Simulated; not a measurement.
# Al48CN47 defect cell: relaxing the atoms and single point, part 3 of 3

The task, for Al48CN47 defect cell: 3 runs in a chain (relaxing the atoms and single point).

DFT PBE, scalar-relativistic, plane waves, PAW, and further levels as typed in the inputs. The steps go on from the part before.

**4. Charge -1 at the neutral geometry**

It takes the final geometry of an earlier run: starting moments are set anew.

input.yaml

```yaml
crystal:
  lattice:
    - [9.339, 0.0, 0.0]
    - [0.0, 10.78374833, 0.0]
    - [0.0, 0.0, 9.962]
  atoms:
    - { symbol: C, position: [0.0, -0.0019387374, 0.1994318639] }
    - { symbol: Al, position: [0.0, 0.1735735471, 0.2467334141] }
    - { symbol: Al, position: [0.1729814934, 0.9126028954, 0.2509693704] }
    - { symbol: Al, position: [0.8270185066, 0.9126028954, 0.2509693704] }
    - { symbol: Al, position: [0.0, 0.0025906292, -0.0068711115] }
    - { symbol: "N", position: [0.0, 0.1673262263, 0.4397661089] }
    - { symbol: "N", position: [0.0, 0.1691491096, 0.9394752927] }
    - { symbol: "N", position: [0.1683856526, 0.9157235411, 0.4430274957] }
    - { symbol: "N", position: [0.1665046035, 0.9173244855, 0.9411361116] }
    - { symbol: "N", position: [0.8316143474, 0.9157235411, 0.4430274957] }
    - { symbol: "N", position: [0.8334953965, 0.9173244855, 0.9411361116] }
    - { symbol: Al, position: [0.0, -0.0006096461, 0.4969292484] }
    - { symbol: "N", position: [0.3361546193, -0.0008775561, 0.1909911808] }
    - { symbol: "N", position: [0.6638453807, -0.0008775561, 0.1909911808] }
    - { symbol: "N", position: [0.1686028185, 0.253146283, 0.190090179] }
    - { symbol: "N", position: [0.1691307931, 0.7464860707, 0.1910301626] }
    - { symbol: "N", position: [0.8313971815, 0.253146283, 0.190090179] }
    - { symbol: "N", position: [0.8308692069, 0.7464860707, 0.1910301626] }
    - { symbol: Al, position: [0.0, 0.6672705394, 0.2497908635] }
    - { symbol: Al, position: [0.3329178621, 0.1661036868, 0.2493182265] }
    - { symbol: Al, position: [0.6670821379, 0.1661036868, 0.2493182265] }
    - { symbol: Al, position: [0.3338373993, 0.0002519186, 0.000469307] }
    - { symbol: Al, position: [0.6661626007, 0.0002519186, 0.000469307] }
    - { symbol: Al, position: [0.1674730546, 0.251390388, -0.0005203992] }
    - { symbol: Al, position: [0.1668729073, 0.7497441458, 0.0004439467] }
    - { symbol: Al, position: [0.8325269454, 0.251390388, -0.0005203992] }
    - { symbol: Al, position: [0.8331270927, 0.7497441458, 0.0004439467] }
    - { symbol: "N", position: [0.0, 0.6670124119, 0.441195178] }
    - { symbol: "N", position: [0.0, 0.6673775779, 0.9413405625] }
    - { symbol: "N", position: [0.3333078766, 0.1665951698, 0.4407466739] }
    - { symbol: "N", position: [0.3332327018, 0.167079355, 0.9409676558] }
    - { symbol: "N", position: [0.6666921234, 0.1665951698, 0.4407466739] }
    - { symbol: "N", position: [0.6667672982, 0.167079355, 0.9409676558] }
    - { symbol: Al, position: [0.3339103656, 1.2869e-06, 0.5004013576] }
    - { symbol: Al, position: [0.6660896344, 1.2869e-06, 0.5004013576] }
    - { symbol: Al, position: [0.1671936407, 0.2501932872, 0.4988936461] }
    - { symbol: Al, position: [0.1670308448, 0.7490266679, 0.500447446] }
    - { symbol: Al, position: [0.8328063593, 0.2501932872, 0.4988936461] }
    - { symbol: Al, position: [0.8329691552, 0.7490266679, 0.500447446] }
    - { symbol: Al, position: [0.0, 0.1674873833, 0.7477480792] }
    - { symbol: Al, position: [0.1667843142, 0.9166314473, 0.7485860784] }
    - { symbol: Al, position: [0.8332156858, 0.9166314473, 0.7485860784] }
    - { symbol: Al, position: [0.3347261834, 0.6651092716, 0.250218964] }
    - { symbol: Al, position: [0.6652738166, 0.6651092716, 0.250218964] }
    - { symbol: Al, position: [0.1674843041, 0.4184536293, 0.2496834993] }
    - { symbol: Al, position: [0.5, 0.9161524149, 0.2503981236] }
    - { symbol: Al, position: [0.8325156959, 0.4184536293, 0.2496834993] }
    - { symbol: "N", position: [0.0, 5.71649e-05, 0.6902307712] }
    - { symbol: "N", position: [0.3337592259, 0.666306904, 0.4414579932] }
    - { symbol: "N", position: [0.3335642043, 0.6671684856, 0.9408776588] }
    - { symbol: "N", position: [0.6662407741, 0.666306904, 0.4414579932] }
    - { symbol: "N", position: [0.6664357957, 0.6671684856, 0.9408776588] }
    - { symbol: "N", position: [0.1668034607, 0.4172557462, 0.4409186489] }
    - { symbol: "N", position: [0.1667638336, 0.4178384058, 0.9403758301] }
    - { symbol: "N", position: [0.5, 0.916587413, 0.441702101] }
    - { symbol: "N", position: [0.5, 0.916888122, 0.9408841467] }
    - { symbol: "N", position: [0.8331965393, 0.4172557462, 0.4409186489] }
    - { symbol: "N", position: [0.8332361664, 0.4178384058, 0.9403758301] }
    - { symbol: "N", position: [0.0, 0.5002667093, 0.1910539869] }
    - { symbol: "N", position: [0.5, 0.2490279548, 0.1909709474] }
    - { symbol: "N", position: [0.5, 0.7493798121, 0.1913947658] }
    - { symbol: Al, position: [0.0, 0.6666002964, 0.7503166821] }
    - { symbol: Al, position: [0.33336329, 0.1667564497, 0.7498031115] }
    - { symbol: Al, position: [0.66663671, 0.1667564497, 0.7498031115] }
    - { symbol: Al, position: [0.0, 0.5004583056, -8.01717e-05] }
    - { symbol: Al, position: [0.5, 0.2500890628, 9.03517e-05] }
    - { symbol: Al, position: [0.5, 0.7501454703, 0.0001842777] }
    - { symbol: "N", position: [0.3334583822, -0.0001686227, 0.6915510393] }
    - { symbol: "N", position: [0.6665416178, -0.0001686227, 0.6915510393] }
    - { symbol: "N", position: [0.1668159928, 0.2500020607, 0.6902548763] }
    - { symbol: "N", position: [0.1667364586, 0.7495453094, 0.6916519958] }
    - { symbol: "N", position: [0.8331840072, 0.2500020607, 0.6902548763] }
    - { symbol: "N", position: [0.8332635414, 0.7495453094, 0.6916519958] }
    - { symbol: Al, position: [0.0, 0.5001008902, 0.4996279721] }
    - { symbol: Al, position: [0.5, 0.2496663706, 0.4994627531] }
    - { symbol: Al, position: [0.5, 0.7497720997, 0.5002924647] }
    - { symbol: "N", position: [0.3345676238, 0.499383494, 0.1907271245] }
    - { symbol: "N", position: [0.6654323762, 0.499383494, 0.1907271245] }
    - { symbol: Al, position: [0.3336090956, 0.6665406481, 0.7500809106] }
    - { symbol: Al, position: [0.6663909044, 0.6665406481, 0.7500809106] }
    - { symbol: Al, position: [0.1666789683, 0.4170116804, 0.7494410533] }
    - { symbol: Al, position: [0.5, 0.9164993055, 0.7502156576] }
    - { symbol: Al, position: [0.8333210317, 0.4170116804, 0.7494410533] }
    - { symbol: Al, position: [0.5, 0.4155063304, 0.2497171017] }
    - { symbol: Al, position: [0.3336533904, 0.5003013601, -0.0003000366] }
    - { symbol: Al, position: [0.6663466096, 0.5003013601, -0.0003000366] }
    - { symbol: "N", position: [0.5, 0.4164044442, 0.4409958843] }
    - { symbol: "N", position: [0.5, 0.416833545, 0.9407745361] }
    - { symbol: Al, position: [0.3336908346, 0.4996800623, 0.5000616286] }
    - { symbol: Al, position: [0.6663091654, 0.4996800623, 0.5000616286] }
    - { symbol: "N", position: [0.0, 0.4999527336, 0.690768487] }
    - { symbol: "N", position: [0.5, 0.2495631122, 0.6907710677] }
    - { symbol: "N", position: [0.5, 0.7497574918, 0.6912123574] }
    - { symbol: Al, position: [0.5, 0.4164494763, 0.7497801819] }
    - { symbol: "N", position: [0.3335362308, 0.4996933397, 0.6910224038] }
    - { symbol: "N", position: [0.6664637692, 0.4996933397, 0.6910224038] }
total_charge: -1
scf:
  occupations: { method: fixed }
output:
  forces: true
  stress: false
  eigenvalues: true
  efg: { quadrupole_moments_barn: { Al: 0.1466 } }
  charged_corrections: { epsilon: [8.2, 8.2, 9.7] }
kpoints:
  mp_grid: { grid: [1, 1, 1] }
hamiltonian:
  xc: hse06
```

The run is started by

```
$ dft run input.yaml --threads 8 --pin off --max-ram 18432MiB --backend cpu --events-out ev --progress --plain --runs-dir out
```

The log of the run, cut to the lines that bear on the results:

```text
Warning: RAYON_NUM_THREADS=8 ignored (pool sized by the plan → 8); use --threads N
[...]
Pseudopotentials: kind: paw
Pseudopotential: C, paw, valence charge 4, recommended cutoff 420 eV (normal), C.paw
Pseudopotential: Al, paw, valence charge 3, recommended cutoff 420 eV (normal), Al.paw
Pseudopotential: N, paw, valence charge 5, recommended cutoff 420 eV (normal), N.paw
Functional definition: HSE06
[...]
            electrostatic potential = -1230.693514 V   contact ρ = none
[...]
            electrostatic potential = -516.147399 V   contact ρ = none
[...]
            electrostatic potential = -516.147399 V   contact ρ = none
--- Charged-cell corrections in eV (Makov–Payne, q = -1.000 e, ε = [8.200, 8.200, 9.700]) ---
  F (periodic)     = -44238.453527  (uncorrected; the corrections below are reported, never added to it)
[...]
  F Makov-Payne    = -44238.220162  (F + E_corr1; no measured alignment; for a localised charge, not one spread in a band: unchecked)
--- Band table (eV) ---
[...]
```

Wall time 60 s (8 threads of Intel Xeon Platinum 8259CL at 2.50GHz (Skylake/Cascade Lake), shared host); peak memory 3 GiB.

**5. The runs side by side**

What follows sums up all 3 parts.

```
step  level  energy above the lowest (eV)  gap on the mesh (eV)  time
   2    PBE                           n/a                   n/a  16 s
   3  HSE06                         0.000                  4.73  99 s
   4  HSE06                         0.581                  3.63  60 s
```

Energies compare only among runs of one formula, size, charge, level and basis; each such set counts from its lowest member.

Spin polarisation is off in the runs that give these values; a magnetic solution could lie lower.
